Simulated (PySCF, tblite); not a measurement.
**C₅H₁₂SeSi₂: geometry, infrared bands and NMR shifts**

Aim: predict the infrared bands and NMR shifts of C₅H₁₂SeSi₂ (`C=CC[Se][SiH2]C(=C)[SiH3]`).

Programs: tblite 0.8.0 and PySCF 2.14.0, with density-fitted response routines of our own. Each step states its level of theory. These are calculated values for one molecule in the gas phase, unless marked as measured. Atoms count from 0, in the outputs and in this text.

## 1. The starting structure

20 atoms, charge 0, multiplicity 1; geometry from: force field or distance geometry start.

Bonds of the start (Å): C0–C1 1.34, C1–C2 1.48, C2–Se3 1.94, Se3–Si4 2.28, Si4–C5 1.85, C5–C6 1.33, C5–Si7 1.85, C0–H8 1.08, C0–H9 1.08, C1–H10 1.11, C2–H11 1.10, C2–H12 1.11, Si4–H13 1.46, Si4–H14 1.48, C6–H15 1.10, C6–H16 1.08, Si7–H17 1.45, Si7–H18 1.49, Si7–H19 1.45.

## 2. Optimising the geometry with GFN2-xTB

Job settings and geometry (Å):

```
{"job": {"kind": "relax", "xc": "GFN2-xTB", "basis": "xTB"}, "charge": 0, "multiplicity": 1}
C      4.038600     0.918300    -0.182400
C      3.530500    -0.322000    -0.221200
C      2.341000    -0.683200    -1.025800
Se     0.889100    -1.358900     0.065400
Si    -0.650500     0.234500     0.583900
C     -2.371200    -0.263000     0.113500
C     -2.564700    -1.537700    -0.213700
Si    -3.740700     0.978000     0.115800
H      3.570500     1.712500    -0.754300
H      4.896400     1.168500     0.416300
H      4.020800    -1.120900     0.378600
H      2.023200     0.160500    -1.657900
H      2.640200    -1.506100    -1.708100
H     -0.643100     0.382200     2.037400
H     -0.340700     1.499100    -0.121500
H     -3.566900    -1.903000    -0.481800
H     -1.709200    -2.202400    -0.181400
H     -3.230100     2.307700     0.377600
H     -4.688200     0.575100     1.192900
H     -4.450100     0.971500    -1.146000
```

Run with:

```console
> OMP_NUM_THREADS=1 python probes_run.py task.json out
```

This one command runs all jobs of the session in turn.

Output:

```text
step      E/eV     max force
  0    -636.42428    1.428
  1    -636.52776    1.005
  2    -636.57291    0.732
  3    -636.59271    0.437
  4    -636.61226    0.400
  5    -636.62497    0.375
  6    -636.63233    0.266
  7    -636.63812    0.215
  8    -636.64406    0.208
  9    -636.65232    0.312
 10    -636.66106    0.276
 11    -636.66717    0.186
 12    -636.67027    0.144
 13    -636.67269    0.126
 14    -636.67578    0.175
 15    -636.67931    0.172
 16    -636.68274    0.139
 17    -636.68586    0.144
 18    -636.68893    0.155
 19    -636.69229    0.154
 20    -636.69571    0.146
 21    -636.69860    0.120
 22    -636.70104    0.096
 23    -636.70328    0.111
 24    -636.70513    0.102
 25    -636.70654    0.088
 26    -636.70770    0.091
 27    -636.70882    0.076
 28    -636.70992    0.076
 29    -636.71088    0.065
 30    -636.71177    0.077
 31    -636.71271    0.080
 32    -636.71358    0.071
 33    -636.71423    0.050
 34    -636.71474    0.047
 35    -636.71530    0.060
 36    -636.71603    0.072
 37    -636.71682    0.073
 38    -636.71744    0.052
 39    -636.71791    0.053
 40    -636.71841    0.058
 41    -636.71908    0.070
 42    -636.71992    0.074
 43    -636.72087    0.069
 44    -636.72189    0.080
 45    -636.72304    0.077
 46    -636.72432    0.096
 47    -636.72558    0.078
 48    -636.72669    0.069
 49    -636.72772    0.078
 50    -636.72880    0.076
 51    -636.72980    0.076
 52    -636.73060    0.063
 53    -636.73128    0.058
 54    -636.73207    0.076
 55    -636.73317    0.077
 56    -636.73470    0.103
 57    -636.73676    0.114
 58    -636.73937    0.127
 59    -636.74244    0.160
 60    -636.74532    0.128
 61    -636.74747    0.091
 62    -636.74912    0.122
 63    -636.74996    0.139
 64    -636.75112    0.096
 65    -636.75216    0.071
 66    -636.75469    0.081
 67    -636.75669    0.116
 68    -636.75973    0.153
 69    -636.76291    0.152
 70    -636.76730    0.127
 71    -636.77012    0.120
 72    -636.77254    0.114
 73    -636.77456    0.147
 74    -636.77588    0.252
 75    -636.77853    0.115
 76    -636.78095    0.100
 77    -636.78239    0.113
 78    -636.78356    0.105
 79    -636.78454    0.092
 80    -636.78547    0.069
 81    -636.78644    0.068
 82    -636.78727    0.081
 83    -636.78801    0.123
 84    -636.78862    0.057
 85    -636.78926    0.051
 86    -636.79014    0.059
 87    -636.79115    0.071
 88    -636.79238    0.105
 89    -636.79398    0.089
 90    -636.79581    0.110
 91    -636.79758    0.103
 92    -636.79897    0.063
 93    -636.79995    0.068
 94    -636.80101    0.060
 95    -636.80221    0.071
 96    -636.80339    0.070
 97    -636.80435    0.074
 98    -636.80521    0.060
 99    -636.80601    0.060
100    -636.80664    0.062
101    -636.80703    0.040
102    -636.80732    0.041
103    -636.80763    0.038
104    -636.80804    0.044
105    -636.80850    0.054
106    -636.80889    0.046
107    -636.80918    0.035
108    -636.80941    0.033
109    -636.80965    0.046
110    -636.80988    0.056
111    -636.81019    0.056
112    -636.81058    0.046
113    -636.81107    0.049
114    -636.81165    0.064
115    -636.81229    0.069
116    -636.81291    0.056
117    -636.81348    0.049
118    -636.81398    0.044
119    -636.81437    0.087
120    -636.81480    0.046
121    -636.81524    0.041
122    -636.81586    0.051
123    -636.81623    0.041
124    -636.81675    0.038
125    -636.81714    0.037
126    -636.81757    0.050
127    -636.81799    0.055
128    -636.81831    0.038
129    -636.81854    0.031
130    -636.81874    0.036
131    -636.81897    0.048
132    -636.81919    0.032
133    -636.81938    0.023
134    -636.81948    0.017
135    -636.81954    0.016
136    -636.81960    0.019
137    -636.81967    0.016
138    -636.81975    0.027
139    -636.81983    0.027
140    -636.81991    0.020
141    -636.81998    0.017
142    -636.82004    0.017
143    -636.82012    0.027
144    -636.82019    0.027
145    -636.82026    0.024
146    -636.82033    0.025
147    -636.82041    0.025
148    -636.82051    0.029
149    -636.82064    0.035
150    -636.82082    0.036
151    -636.82105    0.033
152    -636.82135    0.046
153    -636.82171    0.049
154    -636.82215    0.044
155    -636.82265    0.046
156    -636.82318    0.043
157    -636.82368    0.038
158    -636.82409    0.045
159    -636.82430    0.067
160    -636.82464    0.031
161    -636.82488    0.027
162    -636.82513    0.034
163    -636.82532    0.029
164    -636.82556    0.029
165    -636.82577    0.024
166    -636.82597    0.034
167    -636.82614    0.032
168    -636.82629    0.031
169    -636.82644    0.031
170    -636.82662    0.029
171    -636.82684    0.045
172    -636.82709    0.050
173    -636.82730    0.037
174    -636.82744    0.034
175    -636.82754    0.027
176    -636.82765    0.024
177    -636.82772    0.021
178    -636.82779    0.014
179    -636.82783    0.016
180    -636.82787    0.017
181    -636.82792    0.018
182    -636.82798    0.018
183    -636.82804    0.018
184    -636.82809    0.015
185    -636.82816    0.016
186    -636.82824    0.021
187    -636.82836    0.024
188    -636.82847    0.021
189    -636.82855    0.017
190    -636.82859    0.018
191    -636.82863    0.018
192    -636.82869    0.023
193    -636.82878    0.030
194    -636.82894    0.034
195    -636.82925    0.029
196    -636.82974    0.041
197    -636.83036    0.047
198    -636.83093    0.079
199    -636.83109    0.064
200    -636.83176    0.049
201    -636.83212    0.047
202    -636.83269    0.061
203    -636.83309    0.066
204    -636.83355    0.046
205    -636.83401    0.053
206    -636.83455    0.059
207    -636.83496    0.061
208    -636.83535    0.048
209    -636.83569    0.043
210    -636.83592    0.034
211    -636.83620    0.048
212    -636.83650    0.040
213    -636.83683    0.039
214    -636.83729    0.038
215    -636.83770    0.056
216    -636.83827    0.045
217    -636.83867    0.046
218    -636.83910    0.042
219    -636.83931    0.038
220    -636.83963    0.034
221    -636.83963    0.037
222    -636.83979    0.022
223    -636.83984    0.016
224    -636.83989    0.016
225    -636.83995    0.017
226    -636.83998    0.013
227    -636.84002    0.010
```

Step by step: (not every step is listed)

| step | energy from step 0 (eV) | largest force (eV/Å) |
| --- | --- | --- |
| 0 | 0.0000 | 1.4281 |
| 1 | -0.1035 | 1.0048 |
| 2 | -0.1486 | 0.7318 |
| 3 | -0.1684 | 0.4369 |
| 4 | -0.1880 | 0.4001 |
| 5 | -0.2007 | 0.3747 |
| 6 | -0.2081 | 0.2660 |
| 7 | -0.2138 | 0.2150 |
| 8 | -0.2198 | 0.2076 |
| 29 | -0.2866 | 0.0649 |
| 50 | -0.3045 | 0.0755 |
| 71 | -0.3458 | 0.1199 |
| 92 | -0.3747 | 0.0627 |
| 113 | -0.3868 | 0.0494 |
| 134 | -0.3952 | 0.0169 |
| 155 | -0.3984 | 0.0459 |
| 176 | -0.4034 | 0.0244 |
| 197 | -0.4061 | 0.0472 |
| 218 | -0.4148 | 0.0422 |
| 222 | -0.4155 | 0.0224 |
| 223 | -0.4156 | 0.0161 |
| 224 | -0.4156 | 0.0161 |
| 225 | -0.4157 | 0.0173 |
| 226 | -0.4157 | 0.0130 |
| 227 | -0.4157 | 0.0099 |

Distances of close pairs at the start and the end, largest changes first:

| bond | before (Å) | after (Å) | change (Å) |
| --- | --- | --- | --- |
| C2–Se3 | 1.938 | 1.987 | +0.050 |
| C5–Si7 | 1.848 | 1.888 | +0.040 |
| Si4–C5 | 1.852 | 1.884 | +0.032 |
| C1–H10 | 1.113 | 1.083 | -0.030 |
| Si7–H18 | 1.490 | 1.462 | -0.028 |
| C6–H15 | 1.100 | 1.080 | -0.020 |
| C2–H12 | 1.110 | 1.091 | -0.019 |
| C0–C1 | 1.341 | 1.322 | -0.019 |

The final coordinates are the input of the step that follows.

## 3. Infrared spectrum with GFN2-xTB

Job settings and geometry (Å):

```
{"job": {"kind": "ir", "xc": "GFN2-xTB", "basis": "xTB"}, "charge": 0, "multiplicity": 1}
C      3.232468     1.051844     0.219489
C      3.135420    -0.248062    -0.001473
C      2.498739    -0.841366    -1.196889
Se     0.786675    -1.729191    -0.716630
Si    -0.393091     0.175561    -0.272961
C     -2.172518    -0.312945     0.106179
C     -2.523931    -1.592138     0.174421
Si    -3.417752     1.079700     0.381669
H      2.860581     1.775708    -0.487986
H      3.700144     1.445131     1.105878
H      3.510142    -0.958282     0.724464
H      2.267409    -0.098032    -1.960017
H      3.106877    -1.639581    -1.624347
H      0.230199     0.871101     0.856257
H     -0.310889     1.026239    -1.465862
H     -3.533348    -1.908720     0.392101
H     -1.813234    -2.395873     0.010696
H     -2.929607     1.937895     1.462454
H     -4.717765     0.507898     0.730209
H     -3.521665     1.863789    -0.850385
```

Output:

```text
mode    cm-1     km/mol
  1      30.1      0.00
  2      32.1      0.25
  3      53.0      0.88
  4      70.7      0.07
  5      73.6      1.09
  6      98.3      0.32
  7     142.6      0.20
  8     167.1      0.42
  9     228.3      1.19
 10     267.2      0.05
 11     326.9     14.34
 12     387.4     19.94
 13     392.8      7.01
 14     433.7     11.34
 15     508.4     11.47
 16     511.9     18.05
 17     532.0     49.00
 18     582.8     34.73
 19     591.6    109.48
 20     665.8     28.70
 21     669.1    466.27
 22     684.9    104.25
 23     772.3     20.64
 24     775.8    145.25
 25     782.3    234.36
 26     796.0    513.71
 27     833.3     20.32
 28     842.7    180.48
 29     891.1     16.39
 30     932.8     20.55
 31     949.5      2.42
 32    1011.8     14.69
 33    1057.2      3.31
 34    1115.9     53.72
 35    1160.5      3.34
 36    1182.4     21.34
 37    1286.5      0.83
 38    1403.0      0.06
 39    1425.9     10.86
 40    1431.2      2.13
 41    1644.9     18.16
 42    1699.5      6.82
 43    2209.7    201.97
 44    2233.3     88.02
 45    2256.3    485.35
 46    2260.4    219.88
 47    2269.9    321.24
 48    2969.2      9.60
 49    2970.8     18.75
 50    3000.5     56.39
 51    3058.0     17.87
 52    3067.7     51.47
 53    3094.9     18.91
 54    3126.3     40.29
```

The strongest bands and the atoms that carry them (share of the mass-weighted mode):

| cm⁻¹ | km/mol | atoms |
| --- | --- | --- |
| 669 | 466.3 | H13 36 %, H14 32 % |
| 782 | 234.4 | H19 36 %, H17 28 %, H18 26 % |
| 796 | 513.7 | H19 28 %, H17 28 %, H13 13 %, H14 13 % |
| 843 | 180.5 | C5 42 %, H15 16 %, H16 15 % |
| 2210 | 202.0 | H14 84 % |
| 2256 | 485.4 | H19 72 %, H17 21 % |
| 2260 | 219.9 | H17 72 %, H19 23 % |
| 2270 | 321.2 | H18 96 % |

## 4. Nuclear shieldings: PBE0/pcSseg-1

The job, as its differences from that of step 3:

```diff
@@ -1,2 +1,2 @@
-{"job": {"kind": "ir", "xc": "GFN2-xTB", "basis": "xTB"}, "charge": 0, "multiplicity": 1}
+{"job": {"kind": "nmr", "xc": "PBE0", "basis": "pcSseg-1"}, "charge": 0, "multiplicity": 1}
 C      3.232468     1.051844     0.219489
```

Method: GIAO PBE0/pcSseg-1 NMR shielding, non-relativistic, gas phase.

Output:

```text
coarse grid: 75720 points
cycle   1  E = -3177.1339711339  dE = -4.269e-01  |g| = 7.491e-01  |ddm| = 4.137e+00
cycle   2  E = -3177.1337628478  dE =  2.083e-04  |g| = 5.314e-01  |ddm| = 7.525e-01
cycle   3  E = -3177.1781961290  dE = -4.443e-02  |g| = 1.501e-01  |ddm| = 5.296e-01
cycle   4  E = -3177.1835042732  dE = -5.308e-03  |g| = 5.070e-02  |ddm| = 1.822e-01
cycle   5  E = -3177.1841469902  dE = -6.427e-04  |g| = 1.608e-02  |ddm| = 5.919e-02
cycle   6  E = -3177.1842165280  dE = -6.954e-05  |g| = 1.977e-03  |ddm| = 1.568e-02
cycle   7  E = -3177.1842175228  dE = -9.948e-07  |g| = 8.789e-04  |ddm| = 3.150e-03
final grid: 157432 points
cycle   8  E = -3177.1842218779  dE = -6.042e-08  |g| = 9.667e-04  |ddm| = 2.832e-03
cycle   9  E = -3177.1842218254  dE =  5.251e-08  |g| = 1.096e-03  |ddm| = 1.910e-03
cycle  10  E = -3177.1842220710  dE = -2.456e-07  |g| = 8.823e-05  |ddm| = 1.006e-03
cycle  11  E = -3177.1842220731  dE = -2.078e-09  |g| = 1.250e-05  |ddm| = 8.229e-05
cycle  12  E = -3177.1842220731  dE = -3.365e-11  |g| = 6.498e-06  |ddm| = 1.626e-05
converged SCF energy = -3177.1842220731

GIAO shielding tensors (ppm)
atom      isotropic    diamagn.    paramagn.     s11        s22        s33       span
  0 C       66.066     255.139    -189.073    -42.347     81.371    159.172    201.519
  1 C       43.356     256.988    -213.632    -75.991     49.810    156.250    232.241
  2 C      152.828     250.751     -97.923    131.790    156.746    169.948     38.158
  3 Se    1993.384    3005.195   -1011.810   1630.816   1780.512   2568.825    938.009
  4 Si     373.753     884.005    -510.252    318.770    368.555    433.934    115.164
  5 C       43.882     267.463    -223.581    -56.664     -1.455    189.766    246.430
  6 C       29.377     252.684    -223.307    -88.557     27.623    149.067    237.625
  7 Si     416.548     879.732    -463.184    365.780    415.075    468.788    103.007
  8 H       26.525      32.182      -5.657     22.185     26.146     31.245      9.060
  9 H       26.399      29.124      -2.725     23.355     25.597     30.246      6.891
 10 H       25.586      30.950      -5.364     22.240     25.489     29.030      6.790
 11 H       28.393      32.307      -3.915     23.043     26.366     35.770     12.727
 12 H       28.441      30.496      -2.055     22.067     26.568     36.689     14.623
 13 H       26.484      33.334      -6.850     21.980     26.962     30.512      8.532
 14 H       26.536      32.612      -6.076     22.316     25.511     31.781      9.466
 15 H       24.791      29.637      -4.846     22.547     23.497     28.330      5.783
 16 H       24.981      33.239      -8.257     21.262     22.954     30.728      9.466
 17 H       27.369      28.831      -1.462     23.844     26.486     31.776      7.932
 18 H       27.534      28.402      -0.869     24.242     25.837     32.521      8.279
 19 H       27.347      28.495      -1.148     23.971     26.209     31.861      7.890
```

It took 45 s on 1 thread of Arm Neoverse V2, shared host; peak memory 1.1 GiB.

The references, computed at this level on geometries of the same kind, shield at (ppm): 1H TMS 31.72, 13C TMS 186.9, 29Si TMS 349.2, 77Se Me2Se 1758. Their shielding less the atom's gives the shift. The references are single molecules in the gas phase. Atoms listed in one row are averaged.

| atoms | environment | σ (ppm) | δ (ppm) |
| --- | --- | --- | --- |
| C6 | terminal =CH2 carbon | 29.4 | 157.5 |
| C1 | alkene CH | 43.4 | 143.6 |
| C5 | fully substituted alkene carbon | 43.9 | 143.0 |
| C0 | terminal =CH2 carbon | 66.1 | 120.9 |
| C2 | allylic sp3 CH2 bonded to Se | 152.8 | 34.1 |
| H15 | hydrogen on a terminal =CH2 carbon | 24.79 | 6.93 |
| H16 | hydrogen on a terminal =CH2 carbon | 24.98 | 6.74 |
| H10 | hydrogen on an alkene CH | 25.59 | 6.13 |
| H9 | hydrogen on a terminal =CH2 carbon | 26.40 | 5.32 |
| H13, H14 | hydrogen on a silicon bonded to C, Se | 26.51 | 5.21 |
| H8 | hydrogen on a terminal =CH2 carbon | 26.53 | 5.19 |
| H17, H18, H19 | hydrogen on a silicon bonded to C | 27.42 | 4.30 |
| H11, H12 | hydrogen on an allylic sp3 CH2 bonded to Se | 28.42 | 3.30 |
| Se3 | selenium bonded to C, Si | 1993 | -235 |
| Si4 | silicon bonded to C, Se, 2 H | 373.8 | -24.6 |
| Si7 | silicon bonded to C, 3 H | 416.5 | -67.4 |

Charges from the same density, by scheme (e):

| atoms | Mulliken | IAO | Hirshfeld | ESP fit |
| --- | --- | --- | --- | --- |
| C0 | -0.15 | -0.32 | -0.10 | -0.56 |
| C1 | -0.19 | -0.13 | -0.05 | -0.03 |
| C2 | -0.26 | -0.35 | -0.08 | -0.26 |
| Se3 | -0.39 | -0.13 | -0.05 | -0.22 |
| Si4 | 0.74 | 0.62 | 0.27 | 0.00 |
| C5 | -0.77 | -0.52 | -0.18 | -0.04 |
| C6 | -0.09 | -0.25 | -0.07 | -0.37 |
| Si7 | 0.56 | 0.60 | 0.31 | 0.38 |

Mayer bond orders: C0–C1 1.95, C1–C2 1.01, C2–Se3 1.01, Se3–Si4 0.93, Si4–C5 0.87, C5–C6 1.98, C5–Si7 0.86.

## 5. What came out

| quantity | value |
| --- | --- |
| strongest single infrared mode (GFN2-xTB) | 796 cm⁻¹, 514 km/mol |
| zero-point energy (GFN2-xTB) | 88.6 kcal/mol |
| 13C shifts against TMS (PBE0/pcSseg-1) | 157.5, 143.6, 143.0, 120.9, 34.1 ppm |
| 1H shifts against TMS (PBE0/pcSseg-1, means over atoms taken as alike) | 6.93, 6.74, 6.13, 5.32, 5.21, 5.19, 4.30, 3.30 ppm |
| 77Se shifts against Me2Se (PBE0/pcSseg-1) | -235 ppm |
| 29Si shifts against TMS (PBE0/pcSseg-1) | -24.6, -67.4 ppm |

**Reading.** The optimisation took 227 steps and gained 0.416 eV; among the close pairs (by a distance rule), C2–Se3 changed most, from 1.938 to 1.987 Å. All 54 modes are real, so the xTB geometry is a minimum. The strongest single mode, at 796 cm⁻¹, is carried by H19, H17, H13, H14. GFN2-xTB is a fitted tight-binding method: band positions and strengths are rough. Its intensities can rank the bands wrongly. At PBE0/pcSseg-1: The widest tensor belongs to Se3: span 938 ppm, with a paramagnetic part of -1012 ppm. Spin-orbit coupling is left out, which matters for shieldings and couplings at and beside the heavy atoms.
